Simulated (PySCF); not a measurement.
# Changing the system itself: GaS⁺ (triplet)

Aim: change spin, charge, geometry, field or solvent of GaS⁺ (triplet), one at a time, and compare with the base run.

Program: PySCF 2.14.0. Level of theory: each script names its method and basis. These are calculated values, not measurements.

3 further runs of the same task are left out: 3 that didn't finish.

## (1) Where the work starts

GaS⁺ (triplet): 2 atoms, charge 1, spin multiplicity 3.

Bond lengths: Ga1–S2 2.405 Å.

## (2) The run that the others are compared with

The input, input.py:

```python
from pyscf import gto, scf, mp

mol = gto.M(
    atom='Ga 0 0 0; S 0 0 2.405',
    basis='pcseg-1',
    charge=1,
    spin=2,
    verbose=4,
)
mf = scf.UHF(mol)
mf.kernel()
mp.MP2(mf).kernel()
mf.dip_moment()
print('orbital energies (hartree):', [e[max(0, n-3):n+3].round(4) for e, n in zip(mf.mo_energy, mol.nelec)])
```

On the command line:

```
$ OMP_NUM_THREADS=1 python input.py
```

The log of this run is left out.

In short: E(SCF) = -2320.214924 Eh, 12 cycles, E(MP2) − E(SCF) = -0.14037 Eh, ⟨S²⟩ = 2.063.

The bond length is a typed value, not an optimised one. The dipole of an ion depends on the origin. The triplet is typed in the script; nothing here shows that it is the ground state.

## (3) Bond 2.116 Å

Variant 1 changes bond length: 2.405 Å → 2.116 Å.

Edit input.py of step 2 so:

```diff
@@ -3,3 +3,3 @@
 mol = gto.M(
-    atom='Ga 0 0 0; S 0 0 2.405',
+    atom='Ga 0 0 0; S 0 0 2.116',
     basis='pcseg-1',
```

On the command line:

```
$ OMP_NUM_THREADS=1 python input.py
```

Output:

```text
PySCF version 2.14.0

[INPUT] verbose = 4
[INPUT] num. atoms = 2
[INPUT] num. electrons = 46
[INPUT] charge = 1
[INPUT] spin (= nelec alpha-beta = 2S) = 2
[INPUT] symmetry False subgroup None
[INPUT] Mole.unit = angstrom
[INPUT] Symbol           X                Y                Z      unit          X                Y                Z       unit  Magmom
[INPUT]  1 Ga     0.000000000000   0.000000000000   0.000000000000 AA    0.000000000000   0.000000000000   0.000000000000 Bohr   0.0
[INPUT]  2 S      0.000000000000   0.000000000000   2.116000000000 AA    0.000000000000   0.000000000000   3.998660479580 Bohr   0.0

nuclear repulsion = 124.041539043629
number of shells = 6
number of NR pGTOs = 126
number of NR cGTOs = 45
basis = pcseg-1
ecp = {}

******** <class 'pyscf.scf.uhf.UHF'> ********
method = UHF
initial guess = minao
damping factor = 0
level_shift factor = 0
DIIS = <class 'pyscf.scf.diis.CDIIS'>
diis_start_cycle = 1
diis_space = 8
diis_damp = 0
SCF conv_tol = 1e-09
SCF conv_tol_grad = None
SCF max_cycles = 50
direct_scf = True
direct_scf_tol = 1e-13
number electrons alpha = 24  beta = 22
Set gradient conv threshold to 3.16228e-05
init E= -2319.88238848347
[... the frontier-level lines of each cycle are left out ...]

cycle= 1 E= -2320.16008937296  delta_E= -0.278  |g|= 0.198  |ddm|= 1.37
cycle= 2 E= -2320.2021280336  delta_E= -0.042  |g|= 0.0629  |ddm|= 0.575
cycle= 3 E= -2320.20627687261  delta_E= -0.00415  |g|= 0.0246  |ddm|= 0.116
cycle= 4 E= -2320.20757044306  delta_E= -0.00129  |g|= 0.00826  |ddm|= 0.0867
cycle= 5 E= -2320.20777718029  delta_E= -0.000207  |g|= 0.00393  |ddm|= 0.032
cycle= 6 E= -2320.20782494463  delta_E= -4.78e-05  |g|= 0.00224  |ddm|= 0.0143
cycle= 7 E= -2320.20785108944  delta_E= -2.61e-05  |g|= 0.00104  |ddm|= 0.0155
cycle= 8 E= -2320.20785701004  delta_E= -5.92e-06  |g|= 0.000276  |ddm|= 0.00977
cycle= 9 E= -2320.20785735469  delta_E= -3.45e-07  |g|= 0.000104  |ddm|= 0.00219
cycle= 10 E= -2320.2078574039  delta_E= -4.92e-08  |g|= 4.56e-05  |ddm|= 0.00066
cycle= 11 E= -2320.20785741385  delta_E= -9.94e-09  |g|= 1.48e-05  |ddm|= 0.000286
cycle= 12 E= -2320.20785741468  delta_E= -8.33e-10  |g|= 3.68e-06  |ddm|= 8.42e-05
Extra cycle  E= -2320.20785741469  delta_E= -1.41e-11  |g|= 2.03e-06  |ddm|= 7.45e-06
converged SCF energy = -2320.20785741469  <S^2> = 2.0267075  2S+1 = 3.0177525

******** <class 'pyscf.mp.ump2.UMP2'> ********
nocc = (np.int64(24), np.int64(22)), nmo = (45, 45)
E(UMP2) = -2320.35338132729  E_corr = -0.145523912592
E(SCS-UMP2) = -2320.3496778295  E_corr = -0.141820414802007
E_corr(same-spin) = -0.0378557080481468
E_corr(oppo-spin) = -0.107668204543854

WARN: System has nonzero charge 1; the dipole moment is origin-dependent.
Location of origin: [0. 0. 0.]

Dipole moment(X, Y, Z, Debye): -0.00000,  0.00000,  0.98723
orbital energies (hartree): [array([-0.7037, -0.6394, -0.6251, -0.1953, -0.1853, -0.0786]), array([-1.0783, -0.6971, -0.6081, -0.2624, -0.2536, -0.1549])]
```

Wall time 2.1 s (1 thread of Arm Neoverse N1, shared host).

Result: E(SCF) = -2320.207857 Eh (+0.1923 eV from the base), 12 cycles, E(MP2) − E(SCF) = -0.14552 Eh, ⟨S²⟩ = 2.027.

## (4) Electric field 0.001 a.u.

Variant 2 changes electric field: none → 0.001 a.u.

Edit input.py of step 2 so:

```diff
@@ -10,2 +10,7 @@
 mf = scf.UHF(mol)
+field = 0.001  # electric field along z, atomic units
+h = mf.get_hcore() + field*mol.intor('int1e_r')[2]
+mf.get_hcore = lambda *args: h
+e_nuc = mol.energy_nuc() - field*mol.atom_charges() @ mol.atom_coords()[:, 2]
+mf.energy_nuc = lambda *args: e_nuc
 mf.kernel()
```

On the command line:

```
$ OMP_NUM_THREADS=1 python input.py
```

Output:

```text
[... 11 set-up lines left out, the same as in an earlier log ...]
[INPUT]  2 S      0.000000000000   0.000000000000   2.405000000000 AA    0.000000000000   0.000000000000   4.544791329579 Bohr   0.0
[... 1 set-up line left out, the same as in an earlier log ...]
nuclear repulsion = 109.13592374899
[... 22 set-up lines left out, the same as in an earlier log ...]
init E= -2319.65883766919
[... the frontier-level lines of each cycle are left out ...]

cycle= 1 E= -2320.16753987312  delta_E= -0.509  |g|= 0.185  |ddm|= 1.28
cycle= 2 E= -2320.20837589742  delta_E= -0.0408  |g|= 0.0648  |ddm|= 0.567
cycle= 3 E= -2320.21339082674  delta_E= -0.00501  |g|= 0.0278  |ddm|= 0.115
cycle= 4 E= -2320.21521674265  delta_E= -0.00183  |g|= 0.0105  |ddm|= 0.103
cycle= 5 E= -2320.21552744628  delta_E= -0.000311  |g|= 0.00361  |ddm|= 0.0462
cycle= 6 E= -2320.21556925959  delta_E= -4.18e-05  |g|= 0.00181  |ddm|= 0.0181
cycle= 7 E= -2320.21558211432  delta_E= -1.29e-05  |g|= 0.000953  |ddm|= 0.00954
cycle= 8 E= -2320.21558757273  delta_E= -5.46e-06  |g|= 0.000388  |ddm|= 0.00735
cycle= 9 E= -2320.21558855613  delta_E= -9.83e-07  |g|= 0.000134  |ddm|= 0.00352
cycle= 10 E= -2320.21558865396  delta_E= -9.78e-08  |g|= 5.04e-05  |ddm|= 0.000988
cycle= 11 E= -2320.21558866636  delta_E= -1.24e-08  |g|= 1.39e-05  |ddm|= 0.000373
cycle= 12 E= -2320.21558866708  delta_E= -7.22e-10  |g|= 3.94e-06  |ddm|= 9.68e-05
Extra cycle  E= -2320.21558866711  delta_E= -3e-11  |g|= 2.2e-06  |ddm|= 9.19e-06
converged SCF energy = -2320.21558866711  <S^2> = 2.0632266  2S+1 = 3.041859

******** <class 'pyscf.mp.ump2.UMP2'> ********
nocc = (np.int64(24), np.int64(22)), nmo = (45, 45)
E(UMP2) = -2320.35600474048  E_corr = -0.140416073363502
E(SCS-UMP2) = -2320.35444489898  E_corr = -0.138856231866375
E_corr(same-spin) = -0.0342035263498005
E_corr(oppo-spin) = -0.106212547013702

WARN: System has nonzero charge 1; the dipole moment is origin-dependent.
Location of origin: [0. 0. 0.]

Dipole moment(X, Y, Z, Debye): -0.00000,  0.00000,  1.77672
orbital energies (hartree): [array([-0.6929, -0.6269, -0.6229, -0.1892, -0.1825, -0.1074]), array([-1.0254, -0.6713, -0.5878, -0.2586, -0.2332, -0.1688])]
```

Run time: 2.1 s. Hardware: 1 thread of Arm Neoverse N1, shared host.

This run: E(SCF) = -2320.215589 Eh, 12 cycles, E(MP2) − E(SCF) = -0.14042 Eh, ⟨S²⟩ = 2.063.

## (5) Septet

Variant 3 changes spin (2S): 2 → 6.

Edit input.py of step 2 so:

```diff
@@ -6,3 +6,3 @@
     charge=1,
-    spin=2,
+    spin=6,
     verbose=4,
```

On the command line:

```
$ OMP_NUM_THREADS=1 python input.py
```

Output:

```text
[... 6 set-up lines left out, the same as in an earlier log ...]
[INPUT] spin (= nelec alpha-beta = 2S) = 6
[... 27 set-up lines left out, the same as in an earlier log ...]
number electrons alpha = 26  beta = 20
[... 1 set-up line left out, the same as in an earlier log ...]
init E= -2319.65881989953
[... the frontier-level lines of each cycle are left out ...]

cycle= 1 E= -2319.70586577615  delta_E= -0.047  |g|= 0.396  |ddm|= 2.07

cycle= 2 E= -2319.88593055171  delta_E= -0.18  |g|= 0.082  |ddm|= 1.07
cycle= 3 E= -2319.893045981  delta_E= -0.00712  |g|= 0.0233  |ddm|= 0.206
cycle= 4 E= -2319.89400793034  delta_E= -0.000962  |g|= 0.0051  |ddm|= 0.0853
cycle= 5 E= -2319.89406309339  delta_E= -5.52e-05  |g|= 0.00184  |ddm|= 0.0185
cycle= 6 E= -2319.89407147862  delta_E= -8.39e-06  |g|= 0.000759  |ddm|= 0.00681
cycle= 7 E= -2319.8940732045  delta_E= -1.73e-06  |g|= 0.000326  |ddm|= 0.00318
cycle= 8 E= -2319.89407354461  delta_E= -3.4e-07  |g|= 0.000113  |ddm|= 0.00129
cycle= 9 E= -2319.89407358895  delta_E= -4.43e-08  |g|= 2.22e-05  |ddm|= 0.00058
cycle= 10 E= -2319.89407359005  delta_E= -1.1e-09  |g|= 4.43e-06  |ddm|= 9.11e-05
cycle= 11 E= -2319.89407359009  delta_E= -3.46e-11  |g|= 7.34e-07  |ddm|= 1.66e-05
Extra cycle  E= -2319.89407359008  delta_E= 9.09e-13  |g|= 2.97e-07  |ddm|= 1.33e-06
converged SCF energy = -2319.89407359008  <S^2> = 12.002614  2S+1 = 7.0007467

******** <class 'pyscf.mp.ump2.UMP2'> ********
nocc = (np.int64(26), np.int64(20)), nmo = (45, 45)
E(UMP2) = -2319.99391979304  E_corr = -0.0998462029604784
E(SCS-UMP2) = -2319.9835648823  E_corr = -0.0894912922186086
E_corr(same-spin) = -0.0349894053853448
E_corr(oppo-spin) = -0.0648567975751336

WARN: System has nonzero charge 1; the dipole moment is origin-dependent.
Location of origin: [0. 0. 0.]

Dipole moment(X, Y, Z, Debye):  0.00000, -0.00000, 11.07163
orbital energies (hartree): [array([-0.6897, -0.4448, -0.4448, -0.1293,  0.0309,  0.0602]), array([-1.4243, -1.4243, -1.0931, -0.3788, -0.3273, -0.3273])]
```

It took 2 s on 1 thread of Arm Neoverse N1, shared host.

This run: E(SCF) = -2319.894074 Eh (+8.7308 eV from the base), 11 cycles, E(MP2) − E(SCF) = -0.09985 Eh, ⟨S²⟩ = 12.003.

This is not the lowest spin state: the same input with spin=2 ends 8.73 eV lower.

## (6) PCM, ε = 78.36

Variant 4 changes solvent: none (gas phase) → PCM, ε = 78.36; step after the SCF: mp2 → analyze.

The input, input.py:

```python
from pyscf import gto, scf, solvent

mol = gto.M(
    atom='Ga 0 0 0; S 0 0 2.405',
    basis='pcseg-1',
    charge=1,
    spin=2,
    verbose=4,
)
mf = scf.UHF(mol)
mf = solvent.PCM(mf)
mf.with_solvent.eps = 78.36
mf.kernel()
mf.analyze()
print('orbital energies (hartree):', [e[max(0, n-3):n+3].round(4) for e, n in zip(mf.mo_energy, mol.nelec)])
```

On the command line:

```
$ OMP_NUM_THREADS=1 python input.py
```

Output:

```text
[... 20 set-up lines left out, the same as in an earlier log ...]
******** <class 'pyscf.solvent._attach_solvent.PCMUHF'> ********
method = PCMUHF
[... 13 set-up lines left out, the same as in an earlier log ...]
******** <class 'pyscf.solvent.pcm.PCM'> (In testing) ********
[... 1 set-up line left out, the same as in an earlier log ...]
WARN: PCM is an experimental feature. It is still in testing.
Features and APIs may be changed in the future.
[... 1 set-up line left out, the same as in an earlier log ...]
lebedev_order = 29 (302 grids per sphere)
eps = 78.36
frozen = False
[... 1 set-up line left out, the same as in an earlier log ...]
PCM E_diel = -0.000498997597564121
Solvent Energy = -0.000498997597564121
init E= -2319.65931889713
[... the frontier-level lines of each cycle are left out ...]

PCM E_diel = -0.130094596095899
Solvent Energy = -0.130094596095899
cycle= 1 E= -2320.29495186981  delta_E= -0.636  |g|= 0.156  |ddm|= 1.29
PCM E_diel = -0.122230767844196
Solvent Energy = -0.122230767844196
cycle= 2 E= -2320.32376051243  delta_E= -0.0288  |g|= 0.0535  |ddm|= 0.47
PCM E_diel = -0.121358114324219
Solvent Energy = -0.121358114324219
cycle= 3 E= -2320.32778869854  delta_E= -0.00403  |g|= 0.0245  |ddm|= 0.124
PCM E_diel = -0.120525818933456
Solvent Energy = -0.120525818933456
cycle= 4 E= -2320.32924258342  delta_E= -0.00145  |g|= 0.00805  |ddm|= 0.095
PCM E_diel = -0.120172466245675
Solvent Energy = -0.120172466245675
cycle= 5 E= -2320.32942532297  delta_E= -0.000183  |g|= 0.0023  |ddm|= 0.0382
PCM E_diel = -0.120074929182057
Solvent Energy = -0.120074929182057
cycle= 6 E= -2320.32943865339  delta_E= -1.33e-05  |g|= 0.000772  |ddm|= 0.0115
PCM E_diel = -0.119988414251921
Solvent Energy = -0.119988414251921
cycle= 7 E= -2320.32944071638  delta_E= -2.06e-06  |g|= 0.000341  |ddm|= 0.00494
PCM E_diel = -0.119936913954607
Solvent Energy = -0.119936913954607
cycle= 8 E= -2320.3294412786  delta_E= -5.62e-07  |g|= 0.000196  |ddm|= 0.00215
PCM E_diel = -0.119896808323867
Solvent Energy = -0.119896808323867
cycle= 9 E= -2320.32944155407  delta_E= -2.75e-07  |g|= 9.56e-05  |ddm|= 0.00173
PCM E_diel = -0.119875488615489
Solvent Energy = -0.119875488615489
cycle= 10 E= -2320.3294416279  delta_E= -7.38e-08  |g|= 3.16e-05  |ddm|= 0.00113
PCM E_diel = -0.119870779524226
Solvent Energy = -0.119870779524226
cycle= 11 E= -2320.32944163364  delta_E= -5.74e-09  |g|= 1.01e-05  |ddm|= 0.000304
PCM E_diel = -0.119869456805845
Solvent Energy = -0.119869456805845
cycle= 12 E= -2320.32944163408  delta_E= -4.38e-10  |g|= 2.53e-06  |ddm|= 8.67e-05
PCM E_diel = -0.119869372569567
Solvent Energy = -0.119869372569567
Extra cycle  E= -2320.32944163409  delta_E= -9.55e-12  |g|= 1.43e-06  |ddm|= 5.46e-06
converged SCF energy = -2320.32944163409  <S^2> = 2.0625107  2S+1 = 3.0413883
**** SCF Summaries ****
Total Energy =                       -2320.329441634087289
Nuclear Repulsion Energy =             109.135923748989640
One-electron Energy =                -3438.657800544090605
Two-electron Energy =                 1009.312304533583415
Two-electron Coulomb Energy =         1107.566857346091638
DFT Exchange-Correlation Energy =      -98.254552812508223
**** MO energy ****
                             alpha | beta                alpha | beta
MO #1   energy= -378.851071144301  | -378.849444213684  occ= 1 | 1
MO #2   energy= -91.9978780025914  | -91.9811959495894  occ= 1 | 1
MO #3   energy= -48.2347418832914  | -48.2325767204872  occ= 1 | 1
MO #4   energy= -42.5959327437429  | -42.5951523424981  occ= 1 | 1
MO #5   energy= -42.5957718816735  | -42.5951168047218  occ= 1 | 1
MO #6   energy= -42.5953626935877  | -42.5934112143341  occ= 1 | 1
MO #7   energy= -9.01547000031985  | -8.99912165490785  occ= 1 | 1
MO #8   energy= -6.72049376397936  | -6.68950593395873  occ= 1 | 1
MO #9   energy= -6.7145617084802   | -6.68083601143427  occ= 1 | 1
MO #10  energy= -6.69900155897523  | -6.67476084708373  occ= 1 | 1
MO #11  energy= -6.50370542511579  | -6.4981725214493   occ= 1 | 1
MO #12  energy= -4.61216182497378  | -4.60944227511085  occ= 1 | 1
MO #13  energy= -4.61154795742591  | -4.6091956241612   occ= 1 | 1
MO #14  energy= -4.61089619098157  | -4.60708620471487  occ= 1 | 1
MO #15  energy= -1.32075891186256  | -1.31720848481603  occ= 1 | 1
MO #16  energy= -1.31956716768456  | -1.3171449445358   occ= 1 | 1
MO #17  energy= -1.31950139420201  | -1.31582019189557  occ= 1 | 1
MO #18  energy= -1.31800429064433  | -1.31479375340938  occ= 1 | 1
MO #19  energy= -1.31734209958845  | -1.31471872977411  occ= 1 | 1
MO #20  energy= -1.00849177772228  | -0.841872070013701 occ= 1 | 1
MO #21  energy= -0.57150943988405  | -0.473413606060074 occ= 1 | 1
MO #22  energy= -0.503293829397806 | -0.405016223874602 occ= 1 | 1
MO #23  energy= -0.441372895810267 | -0.0657619078239216 occ= 1 | 0
MO #24  energy= -0.424123099325893 | -0.0386114643807671 occ= 1 | 0
MO #25  energy= 0.0164908805389525 | 0.0393937853375801 occ= 0 | 0
MO #26  energy= 0.0198250067008203 | 0.0625953448647889 occ= 0 | 0
MO #27  energy= 0.0870909076558289 | 0.127913380145818  occ= 0 | 0
MO #28  energy= 0.25274511582535   | 0.265706961548626  occ= 0 | 0
MO #29  energy= 0.326423826560112  | 0.368969876042906  occ= 0 | 0
MO #30  energy= 0.35310864637164   | 0.372638522996911  occ= 0 | 0
MO #31  energy= 0.353750451010734  | 0.373686663974366  occ= 0 | 0
MO #32  energy= 0.362536583360698  | 0.373950090913247  occ= 0 | 0
MO #33  energy= 0.364013609867025  | 0.376050594648244  occ= 0 | 0
MO #34  energy= 0.364193533369511  | 0.401482373096686  occ= 0 | 0
MO #35  energy= 0.392476995630752  | 0.424229766278772  occ= 0 | 0
MO #36  energy= 0.39806938838184   | 0.430763302919231  occ= 0 | 0
MO #37  energy= 0.427321982704129  | 0.465664311192596  occ= 0 | 0
MO #38  energy= 0.449292302658502  | 0.509047352555054  occ= 0 | 0
MO #39  energy= 0.591974395128036  | 0.640503073124202  occ= 0 | 0
MO #40  energy= 0.658015140266447  | 0.707432435466689  occ= 0 | 0
MO #41  energy= 0.836132199722097  | 0.926597082154881  occ= 0 | 0
MO #42  energy= 0.836229187161374  | 0.928156319089407  occ= 0 | 0
MO #43  energy= 0.889598348782382  | 0.985420992091188  occ= 0 | 0
MO #44  energy= 0.929960629742377  | 1.00797043424086   occ= 0 | 0
MO #45  energy= 1.08033222609314   | 1.14217289762846   occ= 0 | 0

To work with the spin densities directly, `use mulliken_meta_spin()` only printing them here.

 ** Mulliken spin pop alpha/beta on meta-lowdin orthogonal AOs **
 ** Mulliken Spin Density (per AO)  **
spin_pop of  0 Ga 1s        0.00000
spin_pop of  0 Ga 2s        0.00004
spin_pop of  0 Ga 3s        0.00142
spin_pop of  0 Ga 4s        0.27798
spin_pop of  0 Ga 5s        0.00123
spin_pop of  0 Ga 2px      -0.00000
spin_pop of  0 Ga 2py      -0.00000
spin_pop of  0 Ga 2pz       0.00000
spin_pop of  0 Ga 3px      -0.00001
spin_pop of  0 Ga 3py      -0.00001
spin_pop of  0 Ga 3pz       0.00000
spin_pop of  0 Ga 4px       0.01737
spin_pop of  0 Ga 4py      -0.00690
spin_pop of  0 Ga 4pz       0.15853
spin_pop of  0 Ga 5px       0.00031
spin_pop of  0 Ga 5py       0.00009
spin_pop of  0 Ga 5pz       0.00165
spin_pop of  0 Ga 3dxy      0.00003
spin_pop of  0 Ga 3dyz      0.00006
spin_pop of  0 Ga 3dz^2     0.00024
spin_pop of  0 Ga 3dxz      0.00011
spin_pop of  0 Ga 3dx2-y2    0.00003
spin_pop of  0 Ga 4dxy     -0.00004
spin_pop of  0 Ga 4dyz     -0.00083
spin_pop of  0 Ga 4dz^2     0.00071
spin_pop of  0 Ga 4dxz      0.00040
spin_pop of  0 Ga 4dx2-y2   -0.00005
spin_pop of  1 S 1s       -0.00000
spin_pop of  1 S 2s       -0.00000
spin_pop of  1 S 3s       -0.00259
spin_pop of  1 S 4s       -0.00105
spin_pop of  1 S 2px       0.00006
spin_pop of  1 S 2py       0.00001
spin_pop of  1 S 2pz       0.00003
spin_pop of  1 S 3px       0.87686
spin_pop of  1 S 3py       0.11144
spin_pop of  1 S 3pz       0.56107
spin_pop of  1 S 4px       0.00060
spin_pop of  1 S 4py      -0.00055
spin_pop of  1 S 4pz       0.00127
spin_pop of  1 S 3dxy     -0.00018
spin_pop of  1 S 3dyz      0.00031
spin_pop of  1 S 3dz^2    -0.00003
spin_pop of  1 S 3dxz      0.00066
spin_pop of  1 S 3dx2-y2   -0.00030
 ** Mulliken Spin Density (per atom)  **
spin density of  0 Ga =      0.45239
spin density of  1 S =      1.54761
 ** Mulliken pop alpha/beta on meta-lowdin orthogonal AOs **
 ** Mulliken pop       alpha | beta **
pop of  0 Ga 1s        1.00000 | 1.00000
pop of  0 Ga 2s        0.99998 | 0.99994
pop of  0 Ga 3s        0.99947 | 0.99805
pop of  0 Ga 4s        0.92107 | 0.64310
pop of  0 Ga 5s        0.00308 | 0.00185
pop of  0 Ga 2px       1.00000 | 1.00000
pop of  0 Ga 2py       1.00000 | 1.00000
pop of  0 Ga 2pz       1.00000 | 1.00000
pop of  0 Ga 3px       0.99995 | 0.99996
pop of  0 Ga 3py       0.99995 | 0.99996
pop of  0 Ga 3pz       0.99997 | 0.99997
pop of  0 Ga 4px       0.02178 | 0.00441
pop of  0 Ga 4py       0.03053 | 0.03743
pop of  0 Ga 4pz       0.25119 | 0.09266
pop of  0 Ga 5px       0.00037 | 0.00005
pop of  0 Ga 5py       0.00027 | 0.00017
pop of  0 Ga 5pz       0.00634 | 0.00470
pop of  0 Ga 3dxy      0.99993 | 0.99989
pop of  0 Ga 3dyz      0.99987 | 0.99981
pop of  0 Ga 3dz^2     0.99973 | 0.99949
pop of  0 Ga 3dxz      0.99988 | 0.99977
pop of  0 Ga 3dx2-y2    0.99993 | 0.99989
pop of  0 Ga 4dxy      0.00007 | 0.00012
pop of  0 Ga 4dyz      0.00130 | 0.00212
pop of  0 Ga 4dz^2     0.00282 | 0.00211
pop of  0 Ga 4dxz      0.00074 | 0.00034
pop of  0 Ga 4dx2-y2    0.00008 | 0.00013
pop of  1 S 1s        1.00000 | 1.00000
pop of  1 S 2s        0.99999 | 0.99999
pop of  1 S 3s        0.93932 | 0.94191
pop of  1 S 4s        0.00018 | 0.00123
pop of  1 S 2px       1.00000 | 0.99994
pop of  1 S 2py       1.00000 | 0.99999
pop of  1 S 2pz       1.00000 | 0.99996
pop of  1 S 3px       0.97589 | 0.09902
pop of  1 S 3py       0.96725 | 0.85581
pop of  1 S 3pz       0.87194 | 0.31087
pop of  1 S 4px       0.00068 | 0.00008
pop of  1 S 4py       0.00011 | 0.00065
pop of  1 S 4pz       0.00135 | 0.00009
pop of  1 S 3dxy      0.00031 | 0.00048
pop of  1 S 3dyz      0.00073 | 0.00041
pop of  1 S 3dz^2     0.00272 | 0.00275
pop of  1 S 3dxz      0.00071 | 0.00006
pop of  1 S 3dx2-y2    0.00052 | 0.00082
In total            24.00000 | 22.00000
 ** Mulliken atomic charges   ( Nelec_alpha | Nelec_beta ) **
charge of  0Ga =      0.97578  (    15.23830     14.78592 )
charge of  1S =      0.02422  (     8.76170      7.21408 )

WARN: System has nonzero charge 1; the dipole moment is origin-dependent.
Location of origin: [0. 0. 0.]

Dipole moment(X, Y, Z, Debye):  0.00000,  0.00000, -0.40886
orbital energies (hartree): [array([-0.5033, -0.4414, -0.4241,  0.0165,  0.0198,  0.0871]), array([-0.8419, -0.4734, -0.405 , -0.0658, -0.0386,  0.0394])]
```

Run time: 5.4 s. Hardware: 1 thread of Arm Neoverse N1, shared host.

Result: E(SCF) = -2320.329442 Eh (-3.1162 eV from the base), 12 cycles, ⟨S²⟩ = 2.063.

## (7) All runs together

```
                      run  E(SCF) (hartree)  from base (eV)  cycles  gap, α spin (eV)              after the SCF
                     base      -2320.214924               0      12             11.82  MP2 correlation -3.820 eV
             bond 2.116 Å      -2320.207857         +0.1923      12             11.70  MP2 correlation -3.960 eV
electric field 0.001 a.u.      -2320.215589  not comparable      12             11.80  MP2 correlation -3.821 eV
                   septet      -2319.894074         +8.7308      11              8.59  MP2 correlation -2.717 eV
           PCM, ε = 78.36      -2320.329442         -3.1162      12             11.99                        n/a
```

**Reading.** Of the runs whose energies can be compared, “septet” moves the SCF energy most (+8.731 eV). The septet solution found lies 8.73 eV above the base triplet at this geometry and level. A continuum solvent with ε = 78.36 lowers the energy by 3.116 eV, a large gain because the system is charged.
